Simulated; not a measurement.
# Alloy of SrTiO3 and CaTiO3 (2 of 8 Sr sites exchanged), 40 atoms

Aim: relax the alloy cell and compare the gap by PBEsol, HSE06 and r²SCAN.

Program: an electronic-structure code, PAW, plane waves. These are calculated values, not measurements.

## (1) Starting point

40 atoms (6 Sr, 2 Ca, 8 Ti, 24 O); a = 7.764 Å, b = 7.764 Å, c = 7.764 Å, α = 90.00°, β = 90.00°, γ = 90.00°. All atoms were shaken off their sites by about 0.02 Å along each axis.

Steps to follow: (2) PBEsol cell relaxation at the single k point (¼, ¼, ¼), on 1 × NVIDIA H100 80GB HBM3 with 2 threads of AMD EPYC 7R13; (3) HSE06 single point at the Γ point alone, on 1 × NVIDIA H100 80GB HBM3 with 2 threads of AMD EPYC 7R13; (4) r²SCAN single point at the Γ point alone, on 2 threads of AMD EPYC 7R13.

## (2) Relaxing cell and atoms with PBEsol

in.yaml

```yaml
crystal:
  lattice:
    - [7.763781, 0.000000, 0.000000]
    - [0.000000, 7.763781, 0.000000]
    - [0.000000, 0.000000, 7.763781]
  atoms:
    - { symbol: Sr, position: [0.994935, 0.001402, 0.999443] }
    - { symbol: Sr, position: [0.997804, 0.998591, 0.503880] }
    - { symbol: Sr, position: [0.999650, 0.497379, 0.998000] }
    - { symbol: Sr, position: [0.999305, 0.501996, 0.500601] }
    - { symbol: Sr, position: [0.495388, 0.998974, 0.999335] }
    - { symbol: Sr, position: [0.499291, 0.502948, 0.998547] }
    - { symbol: Ca, position: [0.498613, 0.999375, 0.503015] }
    - { symbol: Ca, position: [0.499605, 0.498598, 0.496901] }
    - { symbol: Ti, position: [0.248246, 0.252339, 0.246364] }
    - { symbol: Ti, position: [0.251285, 0.249108, 0.750808] }
    - { symbol: Ti, position: [0.252651, 0.749905, 0.251656] }
    - { symbol: Ti, position: [0.250287, 0.748233, 0.747904] }
    - { symbol: Ti, position: [0.749083, 0.250694, 0.248659] }
    - { symbol: Ti, position: [0.750122, 0.250131, 0.749756] }
    - { symbol: Ti, position: [0.752803, 0.749095, 0.252903] }
    - { symbol: Ti, position: [0.747792, 0.750273, 0.749541] }
    - { symbol: O, position: [0.257189, 0.251023, 0.001443] }
    - { symbol: O, position: [0.246918, 0.247652, 0.503164] }
    - { symbol: O, position: [0.256124, 0.749262, 0.001375] }
    - { symbol: O, position: [0.249417, 0.754051, 0.498632] }
    - { symbol: O, position: [0.747999, 0.244640, 0.000236] }
    - { symbol: O, position: [0.750968, 0.248275, 0.500869] }
    - { symbol: O, position: [0.748251, 0.752252, 0.002391] }
    - { symbol: O, position: [0.748596, 0.750862, 0.498653] }
    - { symbol: O, position: [0.997923, 0.253925, 0.251871] }
    - { symbol: O, position: [0.998202, 0.250917, 0.752355] }
    - { symbol: O, position: [0.999656, 0.751122, 0.252070] }
    - { symbol: O, position: [0.999225, 0.750529, 0.747018] }
    - { symbol: O, position: [0.497808, 0.250568, 0.253038] }
    - { symbol: O, position: [0.500327, 0.248695, 0.745501] }
    - { symbol: O, position: [0.499131, 0.749276, 0.251616] }
    - { symbol: O, position: [0.501840, 0.754036, 0.748327] }
    - { symbol: O, position: [0.255574, 0.003778, 0.249167] }
    - { symbol: O, position: [0.244234, 0.004113, 0.753623] }
    - { symbol: O, position: [0.248848, 0.498616, 0.249791] }
    - { symbol: O, position: [0.251961, 0.502158, 0.751608] }
    - { symbol: O, position: [0.746632, 0.996370, 0.250398] }
    - { symbol: O, position: [0.749041, 0.004141, 0.752336] }
    - { symbol: O, position: [0.744651, 0.499723, 0.249926] }
    - { symbol: O, position: [0.746592, 0.504031, 0.749492] }
  symmetry: { detect: false }
kpoints:
  mp_grid: { grid: [1, 1, 1], shift: [0.25, 0.25, 0.25] }
hamiltonian:
  xc: pbesol
scf:
  occupations: { method: fermi_dirac, width: 0.01 }
relax:
  f_tol: 0.03
  max_steps: 80
  escape_saddle: false
  adjacent_minimum: "off"
  cell: { fix: [shape] }
output:
  forces: true
  eigenvalues: true
  populations: true
```

The run is started by

```sh
$ dft run in.yaml --threads 2 --pin off --max-ram 30400MiB --runs-dir r --events-out ev --progress --plain --backend cuda --devices 0, --max-vram 18GiB
```

Log:

```text
Pseudopotentials: kind: paw
Functional definition: PBEsol
  exchange = pbesol_x
  correlation = pbesol_c
Crystal: 40 atoms, lattice volume = 467.972 Å³
Basis set: ecut = 420 eV, 9093 PW (Γ), exchange–correlation on 108×108×108 points (8 copies of the dense FFT grid, shifted against one another)
Bands: 200, of which v1, the nominal top of the filled ones, is band 160 counted from 1 (159 counted from 0)
Symmetry: 1 space group operations
k-points: 1
Non-local potential: Sr, projectors of the file, l = 0: 3, l = 1: 2, l = 2: 2
Non-local potential: Ca, projectors of the file, l = 0: 3, l = 1: 2, l = 2: 2
Non-local potential: Ti, projectors of the file, l = 0: 3, l = 1: 2, l = 2: 3, l = 3: 1
Non-local potential: O, projectors of the file, l = 0: 2, l = 1: 2, l = 2: 1
PAW form: soft (Blöchl's): semilocal exchange-correlation on the pseudo side does not see the compensation charge
PAW frozen core: Sr, regenerated for the run's functional, and the local potential with it (the file was generated under x = pbe(κ = 0.804, μ = 0.2195149727645171), c = pbe(β = 0.06672455060314922))
PAW frozen core: Ca, regenerated for the run's functional, and the local potential with it (the file was generated under x = pbe(κ = 0.804, μ = 0.2195149727645171), c = pbe(β = 0.06672455060314922))
PAW frozen core: Ti, regenerated for the run's functional, and the local potential with it (the file was generated under x = pbe(κ = 0.804, μ = 0.2195149727645171), c = pbe(β = 0.06672455060314922))
PAW frozen core: O, regenerated for the run's functional, and the local potential with it (the file was generated under x = pbe(κ = 0.804, μ = 0.2195149727645171), c = pbe(β = 0.06672455060314922))
PAW one-centre angular grid: Sr, 110 points (default); XC on 64 Gauss nodes
PAW one-centre angular grid: Ca, 110 points (default); XC on 64 Gauss nodes
PAW one-centre angular grid: Ti, 590 points (default); XC on 64 Gauss nodes
PAW one-centre angular grid: O, 110 points (default); XC on 64 Gauss nodes
Initial density: superposition of atomic densities (neutral atoms: chi_scale 0, normalization atom), corrected by the library's trained network
Initial wavefunctions: pseudopotential atomic-orbital guess
Functional: x = pbesol(κ = 0.804, μ = 0.12345679012345678), c = pbesol(β = 0.046)
SCF iter   1: F=—  HF=-57860.437827 eV  |F-HF|=—  |Δ(HF+E_count)|=         —  Δρ=1.75e-2  dr2=1.22e0  ethr=1.77e-3  ⟨swp⟩=7.0  Hψ=882  notcnv=0  defer=11
preconditioner: auto → Resta (q_TF=auto, 2.561 Å⁻¹)  ε∞=5.6  [insulator: Δε(μ)=2.412 eV  Ē_g=12.366 eV  σ=0.010 eV  W_gap=1.00  n_scr=146 (ndim 8)  ℏωp=26.6 eV  f_vac=0.000  D(μ)=0.00/eV (n_scr^D=0)  ε∞_Penn≈5.6]
SCF iter   2: F=—  HF=-57860.188985 eV  |F-HF|=—  |Δ(HF+E_count)|=   2.49e-1  Δρ=4.38e-3  dr2=9.84e-2  ethr=3.81e-4  ⟨swp⟩=2.0  Hψ=308  notcnv=0  defer=34
SCF iter   3: F=—  HF=-57860.173658 eV  |F-HF|=—  |Δ(HF+E_count)|=   1.53e-2  Δρ=1.29e-3  dr2=7.37e-3  ethr=3.08e-5  ⟨swp⟩=2.0  Hψ=244  notcnv=0  defer=34
SCF iter   4: F=—  HF=-57860.173487 eV  |F-HF|=—  |Δ(HF+E_count)|=   1.70e-4  Δρ=1.55e-4  dr2=7.74e-5  ethr=2.30e-6  ⟨swp⟩=2.0  Hψ=244  notcnv=0  defer=34
SCF iter   5: F=—  HF=-57860.171744 eV  |F-HF|=—  |Δ(HF+E_count)|=   1.74e-3  Δρ=3.59e-5  dr2=5.25e-6  ethr=2.42e-8  ⟨swp⟩=2.0  Hψ=314  notcnv=0  defer=34
SCF iter   6: F=—  HF=-57860.171748 eV  |F-HF|=—  |Δ(HF+E_count)|=   3.82e-6  Δρ=1.19e-5  dr2=6.64e-7  ethr=1.64e-9  ⟨swp⟩=2.0  Hψ=286  notcnv=0  defer=34
SCF iter   7: F=-57860.171748 eV  HF=-57860.171748 eV  |F-HF|=2.97e-8  |Δ(HF+E_count)|=   1.46e-7  Δρ=4.18e-6  dr2=8.11e-8  ethr=3.13e-11  ⟨swp⟩=17.0  Hψ=1120  notcnv=0
SCF 1 converged in 7 iterations: F = -57860.171748 eV  dr2 = 8.11e-8
relax step   1: F+E_penalty+E_count = -57860.17174834 eV  Δ(F+E_penalty+E_count) = +0.000e0 eV  max|allowed force component| = 7.478e-1 eV/Å  Δτ_max = 0.0000 Å  P = -0.290 GPa  Ω = 467.972 Å³  fix = [alpha, beta, gamma, b/a, c/a]  reactions: b/a +0.026, c/a -0.032 GPa; alpha +0.706, beta +0.721, gamma +0.707 GPa/rad  (7 SCF iters, dr2 threshold 1.00e-7 eV, accepted)
[... from here on, the SCF cycles and remarks between the steps are left out ...]
relax step   2: F+E_penalty+E_count = -57860.24521713 eV  Δ(F+E_penalty+E_count) = -7.347e-2 eV  max|allowed force component| = 5.100e-1 eV/Å  Δτ_max = 0.0972 Å  P = +0.008 GPa  Ω = 467.078 Å³  energy of the carried Pulay correction = +3.473e-3 eV  fix = [alpha, beta, gamma, b/a, c/a]  reactions: b/a +0.030, c/a -0.068 GPa; alpha +0.715, beta +0.731, gamma +0.691 GPa/rad  (7 SCF iters, dr2 thresho [...]
relax step   3: F+E_penalty+E_count = -57860.41773458 eV  Δ(F+E_penalty+E_count) = -1.725e-1 eV  max|allowed force component| = 5.171e-1 eV/Å  Δτ_max = 0.2000 Å  P = -0.580 GPa  Ω = 467.709 Å³  energy of the carried Pulay correction = +1.022e-3 eV  fix = [alpha, beta, gamma, b/a, c/a]  reactions: b/a +0.092, c/a -0.081 GPa; alpha +0.559, beta +0.744, gamma +0.651 GPa/rad  (7 SCF iters, dr2 thresho [...]
relax step   4: F+E_penalty+E_count = -57860.61136162 eV  Δ(F+E_penalty+E_count) = -1.936e-1 eV  max|allowed force component| = 1.694e-1 eV/Å  Δτ_max = 0.1395 Å  P = +0.491 GPa  Ω = 463.655 Å³  energy of the carried Pulay correction = +1.683e-2 eV  fix = [alpha, beta, gamma, b/a, c/a]  reactions: b/a +0.083, c/a +0.154 GPa; alpha +0.330, beta +0.842, gamma +0.540 GPa/rad  (6 SCF iters, dr2 thresho [...]
relax step   5: F+E_penalty+E_count = -57860.73071180 eV  Δ(F+E_penalty+E_count) = -1.194e-1 eV  max|allowed force component| = 1.601e-1 eV/Å  Δτ_max = 0.2000 Å  P = +0.069 GPa  Ω = 464.107 Å³  energy of the carried Pulay correction = +1.506e-2 eV  fix = [alpha, beta, gamma, b/a, c/a]  reactions: b/a -0.318, c/a +0.607 GPa; alpha +0.527, beta +0.680, gamma +0.522 GPa/rad  (7 SCF iters, dr2 thresho [...]
relax step   6: F+E_penalty+E_count = -57860.70220892 eV  Δ(F+E_penalty+E_count) = +2.850e-2 eV  max|allowed force component| = 2.393e-1 eV/Å  Δτ_max = 0.0963 Å  P = +0.036 GPa  Ω = 464.329 Å³  energy of the carried Pulay correction = +1.419e-2 eV  fix = [alpha, beta, gamma, b/a, c/a]  (6 SCF iters, dr2 threshold 1.60e-6 eV, rejected (line search))
relax step   7: F+E_penalty+E_count = -57860.75506953 eV  Δ(F+E_penalty+E_count) = -2.436e-2 eV  max|allowed force component| = 5.689e-2 eV/Å  Δτ_max = 0.0482 Å  P = +0.018 GPa  Ω = 464.228 Å³  energy of the carried Pulay correction = +1.459e-2 eV  fix = [alpha, beta, gamma, b/a, c/a]  reactions: b/a -0.278, c/a +0.531 GPa; alpha +0.588, beta +0.683, gamma +0.537 GPa/rad  (9 SCF iters, accepted) [...]
relax step   8: F+E_penalty+E_count = -57860.76115578 eV  Δ(F+E_penalty+E_count) = -6.086e-3 eV  max|allowed force component| = 5.580e-2 eV/Å  Δτ_max = 0.1000 Å  P = -0.007 GPa  Ω = 465.001 Å³  energy of the carried Pulay correction = +1.157e-2 eV  fix = [alpha, beta, gamma, b/a, c/a]  reactions: b/a -0.343, c/a +0.428 GPa; alpha +0.661, beta +0.633, gamma +0.571 GPa/rad  (7 SCF iters, dr2 thresho [...]
relax step   9: F+E_penalty+E_count = -57860.75620851 eV  Δ(F+E_penalty+E_count) = +4.947e-3 eV  max|allowed force component| = 1.171e-1 eV/Å  Δτ_max = 0.0395 Å  P = -0.027 GPa  Ω = 465.161 Å³  energy of the carried Pulay correction = +1.094e-2 eV  fix = [alpha, beta, gamma, b/a, c/a]  (6 SCF iters, dr2 threshold 1.95e-7 eV, rejected (line search))
relax step  10: F+E_penalty+E_count = -57860.76704205 eV  Δ(F+E_penalty+E_count) = -5.886e-3 eV  max|allowed force component| = 3.941e-2 eV/Å  Δτ_max = 0.0198 Å  P = +0.005 GPa  Ω = 465.136 Å³  energy of the carried Pulay correction = +1.104e-2 eV  fix = [alpha, beta, gamma, b/a, c/a]  reactions: b/a -0.348, c/a +0.415 GPa; alpha +0.619, beta +0.637, gamma +0.524 GPa/rad  (9 SCF iters, accepted) [...]
relax step  11: F+E_penalty+E_count = -57860.76534476 eV  Δ(F+E_penalty+E_count) = +1.697e-3 eV  max|allowed force component| = 3.189e-2 eV/Å  Δτ_max = 0.0750 Å  P = +0.010 GPa  Ω = 466.259 Å³  energy of the carried Pulay correction = +6.658e-3 eV  fix = [alpha, beta, gamma, b/a, c/a]  reactions: b/a -0.305, c/a +0.316 GPa; alpha +0.520, beta +0.588, gamma +0.395 GPa/rad  (7 SCF iters, dr2 thresho [...]
relax step  12: F+E_penalty+E_count = -57860.76585271 eV  Δ(F+E_penalty+E_count) = -5.080e-4 eV  max|allowed force component| = 7.380e-2 eV/Å  Δτ_max = 0.0197 Å  P = -0.056 GPa  Ω = 466.020 Å³  energy of the carried Pulay correction = +7.590e-3 eV  fix = [alpha, beta, gamma, b/a, c/a]  (7 SCF iters, dr2 threshold 6.36e-8 eV, rejected (line search))
relax step  13: F+E_penalty+E_count = -57860.76716005 eV  Δ(F+E_penalty+E_count) = -1.815e-3 eV  max|allowed force component| = 2.054e-2 eV/Å  Δτ_max = 0.0098 Å  P = +0.015 GPa  Ω = 466.175 Å³  energy of the carried Pulay correction = +6.987e-3 eV  fix = [alpha, beta, gamma, b/a, c/a]  reactions: b/a -0.302, c/a +0.323 GPa; alpha +0.535, beta +0.607, gamma +0.413 GPa/rad  (9 SCF iters, accepted) [...]
relax step  14: F+E_penalty+E_count = -57860.76895221 eV  Δ(F+E_penalty+E_count) = -1.792e-3 eV  max|allowed force component| = 4.443e-2 eV/Å  Δτ_max = 0.0535 Å  P = -0.099 GPa  Ω = 466.504 Å³  energy of the carried Pulay correction = +5.707e-3 eV  fix = [alpha, beta, gamma, b/a, c/a]  reactions: b/a -0.266, c/a +0.313 GPa; alpha +0.563, beta +0.637, gamma +0.440 GPa/rad  (9 SCF iters, accepted) [...]
relax step  15: F+E_penalty+E_count = -57860.77313986 eV  Δ(F+E_penalty+E_count) = -4.188e-3 eV  max|allowed force component| = 1.176e-1 eV/Å  Δτ_max = 0.0828 Å  P = +0.108 GPa  Ω = 466.179 Å³  energy of the carried Pulay correction = +6.970e-3 eV  fix = [alpha, beta, gamma, b/a, c/a]  reactions: b/a -0.157, c/a +0.254 GPa; alpha +0.570, beta +0.641, gamma +0.462 GPa/rad  (7 SCF iters, dr2 thresho [...]
relax step  16: F+E_penalty+E_count = -57860.78503314 eV  Δ(F+E_penalty+E_count) = -1.189e-2 eV  max|allowed force component| = 4.079e-2 eV/Å  Δτ_max = 0.1038 Å  P = +0.004 GPa  Ω = 466.804 Å³  energy of the carried Pulay correction = +4.538e-3 eV  fix = [alpha, beta, gamma, b/a, c/a]  reactions: b/a -0.036, c/a +0.039 GPa; alpha +0.527, beta +0.529, gamma +0.520 GPa/rad  (6 SCF iters, dr2 thresho [...]
relax step  17: F+E_penalty+E_count = -57860.69839390 eV  Δ(F+E_penalty+E_count) = +8.664e-2 eV  max|allowed force component| = 3.098e-1 eV/Å  Δτ_max = 0.1636 Å  P = -0.275 GPa  Ω = 467.399 Å³  energy of the carried Pulay correction = +2.223e-3 eV  fix = [alpha, beta, gamma, b/a, c/a]  (8 SCF iters, dr2 threshold 1.04e-7 eV, rejected (line search))
relax step  18: F+E_penalty+E_count = -57860.78672746 eV  Δ(F+E_penalty+E_count) = -1.694e-3 eV  max|allowed force component| = 2.004e-2 eV/Å  Δτ_max = 0.0224 Å  P = -0.013 GPa  Ω = 466.798 Å³  energy of the carried Pulay correction = +4.561e-3 eV  fix = [alpha, beta, gamma, b/a, c/a]  reactions: b/a -0.011, c/a +0.006 GPa; alpha +0.527, beta +0.570, gamma +0.520 GPa/rad  (10 SCF iters, accepted) [...]
relax step  19: F+E_penalty+E_count = -57860.77198975 eV  Δ(F+E_penalty+E_count) = +1.474e-2 eV  max|allowed force component| = 2.000e-2 eV/Å  Δτ_max = 0.0000 Å  P = -0.034 GPa  Ω = 466.798 Å³  fix = [alpha, beta, gamma, b/a, c/a]  reactions: b/a -0.011, c/a +0.006 GPa; alpha +0.518, beta +0.561, gamma +0.510 GPa/rad  stress off target by 3.41e-2 GPa on what of the cell is left free  SCF on the ba [...]
SCF converged after 9 iterations
Free energy (F): -57860.771990 eV
Harris-Foulkes:  -57860.771990 eV  (|F-HF|=0.00e0)
Internal energy: -57860.771990 eV  (E = F + TS)
E sigma→0 (E₀):  -57860.771990 eV
Fermi energy:    10.912299 eV
--- Per-component energies (eV) ---
  E_band       = -1764.197121
  E_kinetic    = 8435.827613
  E_local      = -19001.504623  (includes V_loc(G=0)·N_el)
  E_nonlocal   = 2536.626153
  E_hartree    = 6700.056059
  E_xc         = -3855.896478
  E_vxc        = -4568.875429  (∫ρ·V_xc dr)
  E_paw        = -29355.089899  (= ΣΔE_a)
  E_vpaw       = -2566.441909  (= ΣTr[D̂ρ^β])
  E_aug_tail   = 0.058955  (compensation charges beyond the density's cutoff)
  E_ewald      = -23323.855427
  E_core_change = 3.005657  (= ΣΔE_core)
  E_smearing   = -0.000000  (= −TS)
  E_closure    = 0.000000  (closes the sum)
  Σ components = -57860.771990   (vs F -57860.771990, Δ=0.00e0)
--- Forces (eV/Å), atoms counted from 1 ---
  atom   1  Sr    -0.00192027    -0.00313436     0.00235871
  atom   2  Sr     0.00452759    -0.00061724    -0.00373990
  atom   3  Sr    -0.00144137     0.00463712    -0.00368459
  atom   4  Sr    -0.00186184     0.00093999     0.00197743
  atom   5  Sr     0.00245860     0.00127824    -0.00161905
  atom   6  Sr    -0.00034359    -0.00057008     0.00490321
  atom   7  Ca    -0.00227070    -0.00087385     0.00023529
  atom   8  Ca    -0.00331113     0.00068440    -0.00331119
  atom   9  Ti    -0.00415861     0.00322424    -0.00610917
  atom  10  Ti    -0.00597626     0.00834954    -0.00050761
  atom  11  Ti    -0.01082132     0.00480832    -0.00847604
  atom  12  Ti    -0.01065323    -0.00562501    -0.00115078
  atom  13  Ti     0.00160028     0.00308304    -0.01582614
  atom  14  Ti     0.00463780     0.00006913     0.00915275
  atom  15  Ti     0.00816473     0.00399519    -0.01999621
  atom  16  Ti     0.00809686     0.00573463     0.00900174
  atom  17  O      0.00004316    -0.00034001     0.00175288
  atom  18  O      0.00248723    -0.00520887     0.00388318
  atom  19  O      0.00002995    -0.00175886     0.00430859
  atom  20  O      0.00240706     0.00356827     0.00143808
  atom  21  O      0.00034176    -0.00052969     0.00505371
  atom  22  O     -0.00318285     0.00429987    -0.00195886
  atom  23  O     -0.00045591    -0.00128211     0.00242903
  atom  24  O     -0.00206999    -0.00560342     0.00261880
  atom  25  O      0.00280502    -0.00093951     0.00417223
  atom  26  O      0.00310728    -0.00255642    -0.00091753
  atom  27  O     -0.00048154    -0.00033859     0.00514328
  atom  28  O     -0.00207327    -0.00235684    -0.00523895
  atom  29  O      0.00310477     0.00406924     0.00133050
  atom  30  O      0.00257279    -0.00276530    -0.00042250
  atom  31  O     -0.00209209    -0.00511460     0.00101054
  atom  32  O      0.00120592     0.00069741     0.00255217
  atom  33  O      0.00048071    -0.00261834     0.00309908
  atom  34  O      0.00254368    -0.00132578    -0.00091286
  atom  35  O      0.00627250    -0.00290977    -0.00177995
  atom  36  O      0.00006527     0.00015118     0.00417279
  atom  37  O      0.00148030    -0.00189094     0.00338203
  atom  38  O     -0.00528323     0.00042015    -0.00075739
  atom  39  O     -0.00071616    -0.00127795     0.00721726
  atom  40  O      0.00067906    -0.00036547    -0.00478085
  max |Σ_I F_I| component: 6.93e-6 eV/Å
--- Stress (GPa, compression-positive) ---
       -0.029918      -0.510403      -0.560899
       -0.510403      -0.044597      -0.517820
       -0.560899      -0.517820      -0.027690
  P = ⅓ Tr σ = -0.0341 GPa (-0.341 kbar)
--- Band table (eV) ---
  k-point 0: bands = [... 148 lower levels ..., "8.6091", "8.7715", "8.8098", "8.8141", "8.8402", "8.8629", "9.2051", "9.2096", "9.3160", "9.3760", "9.3809", "9.3890", "12.4319", "12.4531", "12.4593", "12.4952", "12.5132", "12.5461", "13.2305", "13.2452", "13.2668", "13.3317", "13.3479", "13.3510", ... 28 higher levels ...]
--- Relaxed structure (18 steps of the walk, 14 accepted, 1 SCFs on fresh bases) ---
  F+E_penalty+E_count = -57860.77198975 eV   max|allowed force component| = 2.000e-2 eV/Å   (the final SCF, on the basis selected at the relaxed cell)
  cell:  # Å, volume = 466.7981 Å³
    - [7.757284111136876, -1.2692648948979003e-111, -6.155400175588036e-112]
    - [-1.2692648948979003e-111, 7.757284111136876, -3.8992320216432986e-113]
    - [-6.155400175588036e-112, -3.8992320216432986e-113, 7.757284111136876]
  atoms:
    - { symbol: Sr, position: [0.9947659979395059, -0.0024089821630148564, 0.9949679887168085] }
    - { symbol: Sr, position: [0.9929141394965009, 0.9966713958719556, 0.49848558210898775] }
[... 38 atoms left out; the next input holds them all, rounded ...]
--- Löwdin populations: 40 sites ---
  site symbol       q [e]
     0     Sr      8.2751
     1     Sr      8.2733
[... 38 atoms left out ...]
  spilling = 0.008395 (of n_electrons = 320.000000)
```

It took 74 s on 1 × NVIDIA H100 80GB HBM3 with 2 threads of AMD EPYC 7R13, shared host; peak host memory 1.3 GiB.

The walk (solves on a freshly chosen basis count as rows, and their energies jump a little):

```
accepted step  energy change (eV)  largest force component (eV/Å)  SCF cycles  pressure (GPa)
            1               0.000                           0.748           7           -0.29
            2              -0.073                           0.510           7            0.01
            3              -0.246                           0.517           7           -0.58
            4              -0.440                           0.169           6            0.49
            5              -0.559                           0.160           7            0.07
            6              -0.583                           0.057           9            0.02
            7              -0.589                           0.056           7           -0.01
            8              -0.595                           0.039           9            0.01
            9              -0.594                           0.032           7            0.01
           10              -0.595                           0.021           9            0.02
           11              -0.597                           0.044           9           -0.10
           12              -0.601                           0.118           7            0.11
           13              -0.613                           0.041           6            0.00
           14              -0.615                           0.020          10           -0.01
           15              -0.600                           0.020           9           -0.03
```

Largest shifts, less the median shift:

```
atom  shift (Å)      dx      dy      dz
 O18      0.326   0.297  -0.135   0.021
 O31      0.319   0.046  -0.149   0.278
 O36      0.296   0.218   0.039  -0.197
 O22      0.295  -0.147   0.251   0.048
 O37      0.294  -0.165   0.083   0.229
 O29      0.286   0.054   0.263  -0.098
 O35      0.284  -0.095   0.054   0.262
 O39      0.270   0.256   0.057  -0.066
```

|  | before | after | change |
| --- | --- | --- | --- |
| a (Å) | 7.764 | 7.757 | -0.08 % |
| b (Å) | 7.764 | 7.757 | -0.08 % |
| c (Å) | 7.764 | 7.757 | -0.08 % |
| volume (Å³/atom) | 11.699 | 11.670 | -0.25 % |

Bond lengths by pair after relaxation (within a distance cut, which drops stretched bonds):

```
pair  count  mean (Å)  spread (Å)  least   most
Ca–O     12     2.490       0.031  2.452  2.534
O–Sr     72     2.757       0.176  2.514  3.082
O–Ti     48     1.957       0.070  1.871  2.048
```

Top filled level 9.389 eV, lowest empty level 12.432 eV: 3.04 eV apart at the single k point (¼, ¼, ¼).

(Continued in part 2 of 3.)
